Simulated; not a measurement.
**GaAs: relaxation and set-up runs**

Aim: relax GaAs, then run the references that a scan would need.

Method: DFT PBE+D3(BJ), scalar-relativistic, plane waves, PAW.

## Step 1: Starting point

Symmetry: P3m1, No. 156, trigonal system. Conventional cell: a = 4.090 Å, b = 4.090 Å, c = 28.000 Å, α = 90.00°, β = 90.00°, γ = 120.00°. Around Ga (site symmetry 3m) lie 3 As at 2.41 Å. As (site symmetry 3m) is surrounded by 3 Ga at 2.41 Å.

Coordinates:

```cif
data_structure
_symmetry_space_group_name_H-M 'P 1'
_symmetry_Int_Tables_number 1
_cell_length_a 4.0899
_cell_length_b 4.0899
_cell_length_c 28.0000
_cell_angle_alpha 90.000
_cell_angle_beta 90.000
_cell_angle_gamma 120.000
_cell_volume 405.62
loop_
_atom_site_label
_atom_site_type_symbol
_atom_site_fract_x
_atom_site_fract_y
_atom_site_fract_z
_atom_site_occupancy
Ga1 Ga 0.33333 0.66667 0.50861 1
As1 As 0.66667 0.33333 0.49139 1
```

## Step 2: Probe: one point at the start

input.yaml

```yaml
crystal:
  lattice:
    - [4.0899056224, 0.0, 0.0]
    - [-2.0449528112, 3.5419621681, 0.0]
    - [0.0, 0.0, 28.0]
  atoms:
    - { symbol: Ga, position: [0.3333333333, 0.6666666667, 0.5086071429] }
    - { symbol: As, position: [0.6666666667, 0.3333333333, 0.4913928571] }
  periodic: [true, true, false]
basis:
  ecutwfc: 420
kpoints:
  mp_grid: { grid: [6, 6, 1] }
hamiltonian:
  xc: pbe
  pseudopotentials: { kind: paw, paw: { folder: soft_1 } }
  dispersion: d3bj
scf:
  occupations: { method: gaussian, width: 0.1 }
output:
  forces: true
  stress: true
  eigenvalues: true
```

On the command line:

```
$ dft run input.yaml --threads 1 --pin off --max-ram 3072MiB --backend cpu --events-out ev --progress --plain --runs-dir out
```

Log (excerpt; [...] marks lines left out):

```text
[...]
SCF converged after 9 iterations
Free energy (F): -8639.291845 eV
[...]
E sigma→0 (E₀):  -8639.291845 eV
Entropy (-TS):   -0.000000 eV (-0.000 meV/atom)
Fermi energy:    -4.854579 eV
[...]
--- Forces (eV/Å), atoms counted from 1 ---
  atom   1  Ga     0.00000000     0.00000000     0.16925421
  atom   2  As    -0.00000000    -0.00000000    -0.16927944
[...]
--- 2D stress c σ (N/m, compression-positive) ---
       -0.882525      -0.000000       0.000000
       -0.000000      -0.882525      -0.000000
        0.000000       0.000000       0.000000
  P = ½ c Tr σ = -0.8825 N/m
--- Band table (eV; the first three rows and the last of 7) ---
  k-point 0: bands = ["-39.8327", "-39.8327", "-39.7766", "-39.7766", "-39.7672", "-19.8026", "-19.6988", "-19.6988", "-19.6514", "-19.6514", "-16.3252", "-7.5246", "-5.5615", "-5.5615", "-4.5411", "-1.6076", "-0.3891", "-0.3891"]
[...]
  ° read free of the cell's end (the report's vacuum.weakly_bound_levels)
```

Wall time 10 s (1 thread of Arm Neoverse N1, shared host); peak memory 0.46 GiB.

The probe gives largest force 0.17 eV/Å, gap on this mesh 0.64 eV. The gap decides the next run's mesh: 9×9×1 points and a smearing of 0.02 eV.

## Step 3: Relaxing cell and atoms

input.yaml, as its differences from that of step 2:

```diff
@@ -12,3 +12,3 @@
 kpoints:
-  mp_grid: { grid: [6, 6, 1] }
+  mp_grid: { grid: [9, 9, 1] }
 hamiltonian:
@@ -18,3 +18,3 @@
 scf:
-  occupations: { method: gaussian, width: 0.1 }
+  occupations: { method: gaussian, width: 0.02 }
 output:
@@ -23 +23,6 @@
   eigenvalues: true
+relax:
+  adjacent_minimum: "off"
+  f_tol: 0.005
+  max_steps: 80
+  cell: { stress_2d_tol: 0.02 }
```

On the command line:

```
$ dft run input.yaml --threads 1 --pin off --max-ram 3072MiB --backend cpu --events-out ev --progress --plain --runs-dir out
```

Log:

```text
Warning: RAYON_NUM_THREADS=1 ignored (pool sized by the plan → 1); use --threads N
Engine: dft, aarch64-unknown-linux-gnu
Pseudopotentials: kind: paw
Pseudopotential: Ga, paw, valence charge 13, recommended cutoff 420 eV (normal), <dir>
Pseudopotential: As, paw, valence charge 15, recommended cutoff 420 eV (normal), <dir>
Functional definition: PBE
  parameter kappa = 0.804
  parameter beta = 0.06672455060314922
  exchange = pbe_x(kappa = kappa, mu = beta*pi^2/3)
  correlation = pbe_c(beta = beta)
Crystal: 2 atoms, lattice volume = 405.616 Å³
Basis set: ecut = 420 eV, 7869 PW (Γ), exchange–correlation on 60×60×384 points (8 copies of the dense FFT grid, shifted against one another)
Bands: 18, of which v1, the nominal top of the filled ones, is band 14 counted from 1 (13 counted from 0)
Symmetry: 6 space group operations
Space group: P3m1 (ITA 156), of the structure as read, at distance tolerance 7.4e-5 Å
k-points: 12 of 81 (time reversal used)
Non-local potential: Ga, projectors of the file, l = 0: 2, l = 1: 2, l = 2: 3, l = 3: 1
Non-local potential: As, projectors of the file, l = 0: 2, l = 1: 2, l = 2: 3, l = 3: 1
PAW form: soft (Blöchl's): semilocal exchange-correlation on the pseudo side does not see the compensation charge
PAW one-centre angular grid: Ga, 590 points (default); XC on 64 Gauss nodes
PAW one-centre angular grid: As, 590 points (default); XC on 64 Gauss nodes
Initial density: superposition of atomic densities (neutral atoms: chi_scale 0, normalization atom)
Initial wavefunctions: pseudopotential atomic-orbital guess
Functional: x = pbe(κ = 0.804, μ = 0.2195149727645171), c = pbe(β = 0.06672455060314922)
SCF iter   1: F=—  HF=-8639.580610 eV  |F-HF|=—  |Δ(HF+E_count)|=         —  Δρ=1.32e-2  dr2=1.15e0  ethr=3.10e-3  ⟨swp⟩=8.7  Hψ=1393  notcnv=0
preconditioner: auto → none  [insulator: Δε(μ)=0.827 eV  Ē_g=14.233 eV  σ=0.020 eV  W_gap=1.00  n_scr=14 (ndim 8)  ℏωp=7.8 eV  f_vac=0.813  D(μ)=0.00/eV (n_scr^D=0)  ε∞_Penn≈1.3]
SCF iter   2: F=—  HF=-8639.430075 eV  |F-HF|=—  |Δ(HF+E_count)|=   1.51e-1  Δρ=7.44e-3  dr2=6.61e-1  ethr=3.10e-3  ⟨swp⟩=4.9  Hψ=583  notcnv=0
SCF iter   3: F=—  HF=-8639.334309 eV  |F-HF|=—  |Δ(HF+E_count)|=   9.58e-2  Δρ=4.45e-3  dr2=1.74e-1  ethr=2.36e-3  ⟨swp⟩=4.0  Hψ=639  notcnv=0
SCF iter   4: F=—  HF=-8639.309147 eV  |F-HF|=—  |Δ(HF+E_count)|=   2.52e-2  Δρ=1.97e-3  dr2=1.75e-2  ethr=6.22e-4  ⟨swp⟩=3.8  Hψ=469  notcnv=0
SCF iter   5: F=—  HF=-8639.306059 eV  |F-HF|=—  |Δ(HF+E_count)|=   3.09e-3  Δρ=6.05e-4  dr2=8.57e-4  ethr=6.25e-5  ⟨swp⟩=3.8  Hψ=450  notcnv=0
SCF iter   6: F=—  HF=-8639.306258 eV  |F-HF|=—  |Δ(HF+E_count)|=   2.00e-4  Δρ=1.22e-4  dr2=2.98e-5  ethr=3.06e-6  ⟨swp⟩=2.8  Hψ=426  notcnv=0
SCF iter   7: F=—  HF=-8639.306284 eV  |F-HF|=—  |Δ(HF+E_count)|=   2.56e-5  Δρ=4.68e-5  dr2=3.80e-6  ethr=1.06e-7  ⟨swp⟩=2.4  Hψ=393  notcnv=0
SCF iter   8: F=—  HF=-8639.306285 eV  |F-HF|=—  |Δ(HF+E_count)|=   1.38e-6  Δρ=5.30e-6  dr2=1.20e-7  ethr=1.36e-8  ⟨swp⟩=2.5  Hψ=359  notcnv=0
SCF iter   9: F=-8639.306285 eV  HF=-8639.306285 eV  |F-HF|=2.39e-9  |Δ(HF+E_count)|=   6.18e-9  Δρ=1.08e-6  dr2=4.15e-9  ethr=3.57e-10  ⟨swp⟩=10.3  Hψ=1273  notcnv=0
SCF 1 converged in 9 iterations: F = -8639.306285 eV  dr2 = 4.15e-9
relax step   1: F+E_penalty+E_count = -8639.30628539 eV  Δ(F+E_penalty+E_count) = +0.000e0 eV  max|allowed force component| = 1.589e-1 eV/Å  Δτ_max = 0.0000 Å  P = -0.868 N/m  Ω = 405.616 Å³  fix = [c, alpha, beta]  reactions: c -0.000 N/m  (9 SCF iters, dr2 threshold 1.00e-7 eV, accepted)
Crystal: 2 atoms, lattice volume = 397.811 Å³
Basis set: ecut = 420 eV, 7785 PW (Γ), exchange–correlation on 60×60×384 points (8 copies of the dense FFT grid, shifted against one another)
Initial density: handed on by an earlier stage of this run
Initial wavefunctions: those handed on with the density
iter 1 solved again at ethr=1.77e-5 eV; its pass at ethr=3.10e-3 eV (dr2=4.96e-3 eV) is discarded
SCF iter   1: F=—  HF=-8639.326942 eV  |F-HF|=—  |Δ(HF+E_count)|=         —  Δρ=1.30e-3  dr2=5.04e-3  ethr=1.77e-5  ⟨swp⟩=2.6  Hψ=1544  notcnv=0
preconditioner: auto → none  [insulator: Δε(μ)=0.997 eV  Ē_g=14.464 eV  σ=0.020 eV  W_gap=1.00  n_scr=14 (ndim 8)  ℏωp=7.9 eV  f_vac=0.824  D(μ)=0.00/eV (n_scr^D=0)  ε∞_Penn≈1.3]
SCF iter   2: F=—  HF=-8639.325473 eV  |F-HF|=—  |Δ(HF+E_count)|=   1.47e-3  Δρ=5.95e-4  dr2=1.36e-3  ethr=1.77e-5  ⟨swp⟩=3.4  Hψ=338  notcnv=0
SCF iter   3: F=—  HF=-8639.325597 eV  |F-HF|=—  |Δ(HF+E_count)|=   1.24e-4  Δρ=3.31e-4  dr2=2.26e-3  ethr=4.87e-6  ⟨swp⟩=3.9  Hψ=474  notcnv=0
SCF iter   4: F=—  HF=-8639.325191 eV  |F-HF|=—  |Δ(HF+E_count)|=   4.06e-4  Δρ=9.87e-5  dr2=1.29e-5  ethr=4.87e-6  ⟨swp⟩=2.9  Hψ=307  notcnv=0
SCF iter   5: F=—  HF=-8639.325216 eV  |F-HF|=—  |Δ(HF+E_count)|=   2.50e-5  Δρ=2.75e-5  dr2=1.53e-6  ethr=4.62e-8  ⟨swp⟩=2.8  Hψ=398  notcnv=0
iter 6 did not close the SCF: its close was put off until two iterations running show no level that it waits for move by more than its bar (scf_convergence_deferred on its scf_iter line)
SCF iter   6: F=-8639.325218 eV  HF=-8639.325218 eV  |F-HF|=4.18e-8  |Δ(HF+E_count)|=   1.42e-6  Δρ=5.14e-6  dr2=6.64e-8  ethr=7.14e-10  ⟨swp⟩=8.4  Hψ=1347  notcnv=0
iter 7 did not close the SCF: its close was put off until two iterations running show no level that it waits for move by more than its bar (scf_convergence_deferred on its scf_iter line)
SCF iter   7: F=-8639.325218 eV  HF=-8639.325218 eV  |F-HF|=4.86e-9  |Δ(HF+E_count)|=   6.00e-8  Δρ=1.41e-6  dr2=6.82e-9  ethr=2.37e-10  ⟨swp⟩=2.5  Hψ=822  notcnv=0
SCF iter   8: F=-8639.325218 eV  HF=-8639.325218 eV  |F-HF|=2.76e-10  |Δ(HF+E_count)|=  1.93e-10  Δρ=3.15e-7  dr2=3.83e-10  ethr=2.44e-11  ⟨swp⟩=2.2  Hψ=818  notcnv=0
SCF 2 converged in 8 iterations: F = -8639.325218 eV  dr2 = 3.83e-10
relax step   2: F+E_penalty+E_count = -8639.32521765 eV  Δ(F+E_penalty+E_count) = -1.893e-2 eV  max|allowed force component| = 3.711e-2 eV/Å  Δτ_max = 0.0387 Å  P = -0.389 N/m  Ω = 397.811 Å³  energy of the carried Pulay correction = +1.695e-4 eV  fix = [c, alpha, beta]  reactions: c -0.000 N/m  (8 SCF iters, dr2 threshold 2.00e-7 eV, accepted)
Crystal: 2 atoms, lattice volume = 392.877 Å³
Basis set: ecut = 420 eV, 7713 PW (Γ), exchange–correlation on 60×60×384 points (8 copies of the dense FFT grid, shifted against one another)
iter 1 solved again at ethr=5.03e-6 eV; its pass at ethr=3.10e-3 eV (dr2=1.41e-3 eV) is discarded
SCF iter   1: F=—  HF=-8639.328525 eV  |F-HF|=—  |Δ(HF+E_count)|=         —  Δρ=6.16e-4  dr2=1.42e-3  ethr=5.03e-6  ⟨swp⟩=2.4  Hψ=1537  notcnv=0
preconditioner: auto → none  [insulator: Δε(μ)=1.225 eV  Ē_g=14.426 eV  σ=0.020 eV  W_gap=1.00  n_scr=14 (ndim 8)  ℏωp=7.9 eV  f_vac=0.825  D(μ)=0.00/eV (n_scr^D=0)  ε∞_Penn≈1.3]
SCF iter   2: F=—  HF=-8639.328114 eV  |F-HF|=—  |Δ(HF+E_count)|=   4.11e-4  Δρ=2.91e-4  dr2=4.76e-4  ethr=5.03e-6  ⟨swp⟩=2.8  Hψ=335  notcnv=0
SCF iter   3: F=—  HF=-8639.328145 eV  |F-HF|=—  |Δ(HF+E_count)|=   3.13e-5  Δρ=1.84e-4  dr2=7.43e-4  ethr=1.70e-6  ⟨swp⟩=3.3  Hψ=423  notcnv=0
SCF iter   4: F=—  HF=-8639.328013 eV  |F-HF|=—  |Δ(HF+E_count)|=   1.32e-4  Δρ=5.48e-5  dr2=3.63e-6  ethr=1.70e-6  ⟨swp⟩=2.5  Hψ=285  notcnv=0
SCF iter   5: F=—  HF=-8639.328029 eV  |F-HF|=—  |Δ(HF+E_count)|=   1.61e-5  Δρ=1.24e-5  dr2=3.56e-7  ethr=1.30e-8  ⟨swp⟩=3.2  Hψ=422  notcnv=0
SCF iter   6: F=-8639.328029 eV  HF=-8639.328029 eV  |F-HF|=1.25e-8  |Δ(HF+E_count)|=   2.05e-7  Δρ=2.40e-6  dr2=1.81e-8  ethr=7.14e-10  ⟨swp⟩=9.8  Hψ=1181  notcnv=0
SCF 3 converged in 6 iterations: F = -8639.328029 eV  dr2 = 1.81e-8
relax step   3: F+E_penalty+E_count = -8639.32802936 eV  Δ(F+E_penalty+E_count) = -2.812e-3 eV  max|allowed force component| = 1.975e-2 eV/Å  Δτ_max = 0.0174 Å  P = -0.043 N/m  Ω = 392.877 Å³  energy of the carried Pulay correction = +2.783e-4 eV  fix = [c, alpha, beta]  reactions: c -0.000 N/m  (6 SCF iters, dr2 threshold 2.00e-7 eV, accepted)
Crystal: 2 atoms, lattice volume = 392.546 Å³
Basis set: ecut = 420 eV, 7701 PW (Γ), exchange–correlation on 60×60×384 points (8 copies of the dense FFT grid, shifted against one another)
iter 1 solved again at ethr=1.33e-7 eV; its pass at ethr=3.10e-3 eV (dr2=3.73e-5 eV) is discarded
SCF iter   1: F=—  HF=-8639.328099 eV  |F-HF|=—  |Δ(HF+E_count)|=         —  Δρ=1.39e-4  dr2=3.53e-5  ethr=1.33e-7  ⟨swp⟩=3.4  Hψ=1475  notcnv=0
preconditioner: auto → none  [insulator: Δε(μ)=1.232 eV  Ē_g=14.407 eV  σ=0.020 eV  W_gap=1.00  n_scr=14 (ndim 8)  ℏωp=8.0 eV  f_vac=0.826  D(μ)=0.00/eV (n_scr^D=0)  ε∞_Penn≈1.3]
SCF iter   2: F=—  HF=-8639.328088 eV  |F-HF|=—  |Δ(HF+E_count)|=   1.12e-5  Δρ=6.14e-5  dr2=5.63e-6  ethr=1.26e-7  ⟨swp⟩=2.8  Hψ=313  notcnv=0
SCF iter   3: F=—  HF=-8639.328105 eV  |F-HF|=—  |Δ(HF+E_count)|=   1.70e-5  Δρ=2.10e-5  dr2=5.33e-6  ethr=2.01e-8  ⟨swp⟩=2.8  Hψ=426  notcnv=0
SCF iter   4: F=—  HF=-8639.328104 eV  |F-HF|=—  |Δ(HF+E_count)|=   7.56e-7  Δρ=1.01e-5  dr2=1.34e-6  ethr=1.90e-8  ⟨swp⟩=3.1  Hψ=368  notcnv=0
SCF iter   5: F=—  HF=-8639.328104 eV  |F-HF|=—  |Δ(HF+E_count)|=   1.57e-7  Δρ=3.90e-6  dr2=4.69e-8  ethr=4.78e-9  ⟨swp⟩=2.4  Hψ=250  notcnv=0
SCF iter   6: F=-8639.328104 eV  HF=-8639.328104 eV  |F-HF|=4.91e-9  |Δ(HF+E_count)|=   2.36e-8  Δρ=8.73e-7  dr2=5.51e-9  ethr=8.70e-11  ⟨swp⟩=8.6  Hψ=1112  notcnv=0
SCF 4 converged in 6 iterations: F = -8639.328104 eV  dr2 = 5.51e-9
relax step   4: F+E_penalty+E_count = -8639.32810406 eV  Δ(F+E_penalty+E_count) = -7.471e-5 eV  max|allowed force component| = 5.707e-3 eV/Å  Δτ_max = 0.0042 Å  P = +0.017 N/m  Ω = 392.546 Å³  energy of the carried Pulay correction = +2.856e-4 eV  fix = [c, alpha, beta]  reactions: c +0.000 N/m  (6 SCF iters, dr2 threshold 2.44e-8 eV, accepted)
Crystal: 2 atoms, lattice volume = 392.679 Å³
iter 1 solved again at ethr=7.52e-9 eV; its pass at ethr=3.10e-3 eV (dr2=2.11e-6 eV) is discarded
SCF iter   1: F=—  HF=-8639.328111 eV  |F-HF|=—  |Δ(HF+E_count)|=         —  Δρ=3.21e-5  dr2=2.00e-6  ethr=7.52e-9  ⟨swp⟩=3.0  Hψ=1425  notcnv=0
preconditioner: auto → none  [insulator: Δε(μ)=1.231 eV  Ē_g=14.408 eV  σ=0.020 eV  W_gap=1.00  n_scr=14 (ndim 8)  ℏωp=8.0 eV  f_vac=0.825  D(μ)=0.00/eV (n_scr^D=0)  ε∞_Penn≈1.3]
SCF iter   2: F=—  HF=-8639.328108 eV  |F-HF|=—  |Δ(HF+E_count)|=   2.88e-6  Δρ=1.39e-5  dr2=4.66e-7  ethr=7.13e-9  ⟨swp⟩=3.3  Hψ=397  notcnv=0
SCF iter   3: F=—  HF=-8639.328108 eV  |F-HF|=—  |Δ(HF+E_count)|=   7.35e-8  Δρ=7.14e-6  dr2=6.51e-7  ethr=1.66e-9  ⟨swp⟩=2.3  Hψ=362  notcnv=0
SCF iter   4: F=—  HF=-8639.328108 eV  |F-HF|=—  |Δ(HF+E_count)|=   1.04e-7  Δρ=2.77e-6  dr2=3.78e-8  ethr=1.66e-9  ⟨swp⟩=3.4  Hψ=326  notcnv=0
SCF iter   5: F=-8639.328108 eV  HF=-8639.328108 eV  |F-HF|=1.27e-9  |Δ(HF+E_count)|=   2.14e-9  Δρ=8.56e-7  dr2=1.78e-9  ethr=7.27e-12  ⟨swp⟩=6.2  Hψ=1210  notcnv=0
SCF 5 converged in 5 iterations: F = -8639.328108 eV  dr2 = 1.78e-9
relax step   5: F+E_penalty+E_count = -8639.32810829 eV  Δ(F+E_penalty+E_count) = -4.230e-6 eV  max|allowed force component| = 4.674e-4 eV/Å  Δτ_max = 0.0009 Å  P = -0.002 N/m  Ω = 392.679 Å³  energy of the carried Pulay correction = +2.827e-4 eV  fix = [c, alpha, beta]  reactions: c -0.000 N/m  (5 SCF iters, dr2 threshold 2.04e-9 eV, accepted)
Basis set: ecut = 420 eV, 7701 PW (Γ), exchange–correlation on 54×54×384 points (8 copies of the dense FFT grid, shifted against one another)
Initial wavefunctions: pseudopotential atomic-orbital guess (no wavefunctions were taken with the density)
iter 1 solved again at ethr=2.33e-7 eV; its pass at ethr=3.10e-3 eV (dr2=6.53e-5 eV) is discarded
SCF iter   1: F=—  HF=-8639.327825 eV  |F-HF|=—  |Δ(HF+E_count)|=         —  Δρ=1.41e-5  dr2=2.56e-7  ethr=2.33e-7  ⟨swp⟩=5.1  Hψ=2185  notcnv=0
preconditioner: auto → none  [insulator: Δε(μ)=1.232 eV  Ē_g=14.407 eV  σ=0.020 eV  W_gap=1.00  n_scr=14 (ndim 8)  ℏωp=8.0 eV  f_vac=0.825  D(μ)=0.00/eV (n_scr^D=0)  ε∞_Penn≈1.3]
SCF iter   2: F=—  HF=-8639.327831 eV  |F-HF|=—  |Δ(HF+E_count)|=   6.30e-6  Δρ=1.14e-5  dr2=2.07e-7  ethr=9.13e-10  ⟨swp⟩=3.2  Hψ=491  notcnv=0
SCF iter   3: F=—  HF=-8639.327831 eV  |F-HF|=—  |Δ(HF+E_count)|=   7.71e-8  Δρ=2.44e-6  dr2=1.10e-7  ethr=7.40e-10  ⟨swp⟩=2.0  Hψ=324  notcnv=0
SCF iter   4: F=—  HF=-8639.327831 eV  |F-HF|=—  |Δ(HF+E_count)|=   2.51e-8  Δρ=1.52e-6  dr2=7.17e-8  ethr=3.94e-10  ⟨swp⟩=2.9  Hψ=345  notcnv=0
SCF iter   5: F=—  HF=-8639.327831 eV  |F-HF|=—  |Δ(HF+E_count)|=   1.28e-8  Δρ=3.73e-7  dr2=3.74e-10  ethr=2.56e-10  ⟨swp⟩=2.4  Hψ=252  notcnv=0
SCF iter   6: F=—  HF=-8639.327831 eV  |F-HF|=—  |Δ(HF+E_count)|=  8.73e-11  Δρ=1.46e-7  dr2=6.64e-11  ethr=1.34e-12  ⟨swp⟩=3.0  Hψ=441  notcnv=0
SCF iter   7: F=-8639.327831 eV  HF=-8639.327831 eV  |F-HF|=0.00e0  |Δ(HF+E_count)|=  3.64e-12  Δρ=3.41e-8  dr2=2.07e-12  ethr=1.00e-12  ⟨swp⟩=8.8  Hψ=1384  notcnv=0
SCF 6 converged in 7 iterations: F = -8639.327831 eV  dr2 = 2.07e-12
relax step   6: F+E_penalty+E_count = -8639.32783088 eV  Δ(F+E_penalty+E_count) = +2.774e-4 eV  max|allowed force component| = 4.317e-4 eV/Å  Δτ_max = 0.0000 Å  P = -0.002 N/m  Ω = 392.679 Å³  fix = [c, alpha, beta]  reactions: c -0.000 N/m  stress off target by 2.31e-3 N/m on what of the cell is left free  SCF on the basis re-selected at this cell (its energy is not comparable with the rows above)  (7 SCF iters)
basis re-selected at this cell: Δ(F+E_penalty+E_count) = +2.774e-4 eV, ΔP = -0.000 N/m vs the last step (what re-selecting the basis moved, of the pressure what is left beyond the Pulay correction that the steps carried, after the strain that the cell walked since its last selection, with what the two solves' SCF thresholds leave and, on support functions, any second-order correction that the steps lacked; it is no measure of the basis error at this ecutwfc). The dense FFT grid was sized anew with the basis: this SCF ran on 27×27×192 points, the steps before it on 30×30×192, so part of this shift can come from that change (see relax.cell in the input reference). This SCF's stress stands 2.31e-3 N/m from its target on what of the cell is left free (relax.cell.stress_2d_tol is 2.00e-2 N/m) and its largest allowed force component is 4.32e-4 eV/Å (relax.f_tol is 5.00e-3 eV/Å): within both
SCF converged after 7 iterations
Free energy (F): -8639.327831 eV
Harris-Foulkes:  -8639.327831 eV  (|F-HF|=0.00e0)
Internal energy: -8639.327831 eV  (E = F + TS)
E sigma→0 (E₀):  -8639.327831 eV
Fermi energy:    -4.567126 eV
--- Per-component energies (eV) ---
  E_band       = -668.001619
  E_kinetic    = 207.483103
  E_local      = -35681.737026  (includes V_loc(G=0)·N_el)
  E_nonlocal   = -487.907866
  E_hartree    = 17968.455785
  E_xc         = -132.697942
  E_vxc        = -128.119108  (∫ρ·V_xc dr)
  E_paw        = -4002.346075  (= ΣΔE_a)
  E_vpaw       = -514.632091  (= ΣTr[D̂ρ^β])
  E_aug_tail   = -0.000212  (compensation charges beyond the density's cutoff)
  E_ewald      = 13489.688015
  E_disp       = -0.265614  (pairwise vdW)
  E_smearing   = -0.000000  (= −TS)
  E_closure    = 0.000000  (closes the sum)
  Σ components = -8639.327831   (vs F -8639.327831, Δ=0.00e0)
--- Forces (eV/Å), atoms counted from 1 ---
  atom   1  Ga    -0.00000000     0.00000000    -0.00043183
  atom   2  As     0.00000000     0.00000000     0.00043150
  max |Σ_I F_I| component: 3.29e-7 eV/Å
--- 2D stress c σ (N/m, compression-positive) ---
       -0.002307      -0.000000      -0.000000
       -0.000000      -0.002307      -0.000000
       -0.000000      -0.000000      -0.000000
  P = ½ c Tr σ = -0.0023 N/m
--- Band table (eV; the first three rows and the last of 12) ---
  k-point 0: bands = ["-39.6865", "-39.6865", "-39.6497", "-39.6497", "-39.6458", "-19.6216", "-19.5216", "-19.5216", "-19.4611", "-19.4611", "-16.3089", "-7.6796", "-5.2677", "-5.2677", "-3.9515", "-1.7880 (-1.7880°)", "-0.2721", "-0.1098"]
  k-point 1: bands = ["-39.6865", "-39.6864", "-39.6497", "-39.6497", "-39.6457", "-19.6178", "-19.5253", "-19.5206", "-19.4629", "-19.4579", "-16.1928", "-7.7675", "-6.3131", "-5.4988", "-2.9640", "-1.6442 (-1.6442°)", "-0.2876", "-0.1121"]
  k-point 2: bands = ["-39.6866", "-39.6860", "-39.6499", "-39.6497", "-39.6454", "-19.6097", "-19.5336", "-19.5187", "-19.4672", "-19.4490", "-15.8598", "-8.7125", "-6.6828", "-5.9779", "-2.5443", "-1.6027 (-1.6027°)", "0.0299", "0.3555"]
  k-point 11: bands = ["-39.6861", "-39.6860", "-39.6500", "-39.6499", "-39.6448", "-19.5905", "-19.5470", "-19.5208", "-19.4731", "-19.4331", "-14.6070", "-11.1019", "-8.3279", "-5.1830", "-3.3589", "0.2658", "1.4172", "2.0122"]
  ° read free of the cell's end (the report's vacuum.weakly_bound_levels)
--- Relaxed structure (5 steps of the walk, 5 accepted, 1 SCFs on fresh bases) ---
  F+E_penalty+E_count = -8639.32783088 eV   max|allowed force component| = 4.317e-4 eV/Å   (the final SCF, on the basis selected at the relaxed cell)
  cell:  # Å, volume = 392.6785 Å³
    - [4.02415074641547, -2.433419243757479e-18, -6.8108393882000615e-81]
    - [-2.012075373207735, 3.4850167750539085, -1.1552515110577388e-80]
    - [-4.662784926492634e-80, -1.1824580688756034e-79, 28.0]
  atoms:
    - { symbol: Ga, position: [0.3333333333333332, 0.6666666666666665, 0.5104929148306073] }
    - { symbol: As, position: [0.6666666666666666, 0.33333333333333326, 0.4895070851693927] }
```

Run time: 1.8 min. Hardware: 1 thread of Arm Neoverse N1, shared host; peak memory 0.52 GiB.

Relaxation path:

| step | E - E(step 1) (eV/cell) | largest force component (eV/Å) | pressure (GPa) | volume (Å³) |
| --- | --- | --- | --- | --- |
| 1 | 0.0000 | 0.1589 | n/a | 405.62 |
| 2 | -0.0189 | 0.0371 | n/a | 397.81 |
| 3 | -0.0217 | 0.0197 | n/a | 392.88 |
| 4 | -0.0218 | 0.0057 | n/a | 392.55 |
| 5 | -0.0218 | 0.0005 | n/a | 392.68 |
| 6 | -0.0215 | 0.0004 | n/a | 392.68 |

Step 1 is the start. Step 6 repeats the geometry before it on a plane-wave basis chosen anew for that cell, so its energy need not be comparable with the rows above.

|  | before | after | change |
| --- | --- | --- | --- |
| a (Å) | 4.090 | 4.024 | -1.6 % |
| b (Å) | 4.090 | 4.024 | -1.6 % |
| shortest distance (Å) | 2.410 | 2.396 | -0.6 % |
| space group (0.01 Å) | P3m1 | P3m1 | same |

Forces and stress were held to the start's 6 operations: a distortion of lower symmetry was not tested.

(Part 1 of 2 ends here.)
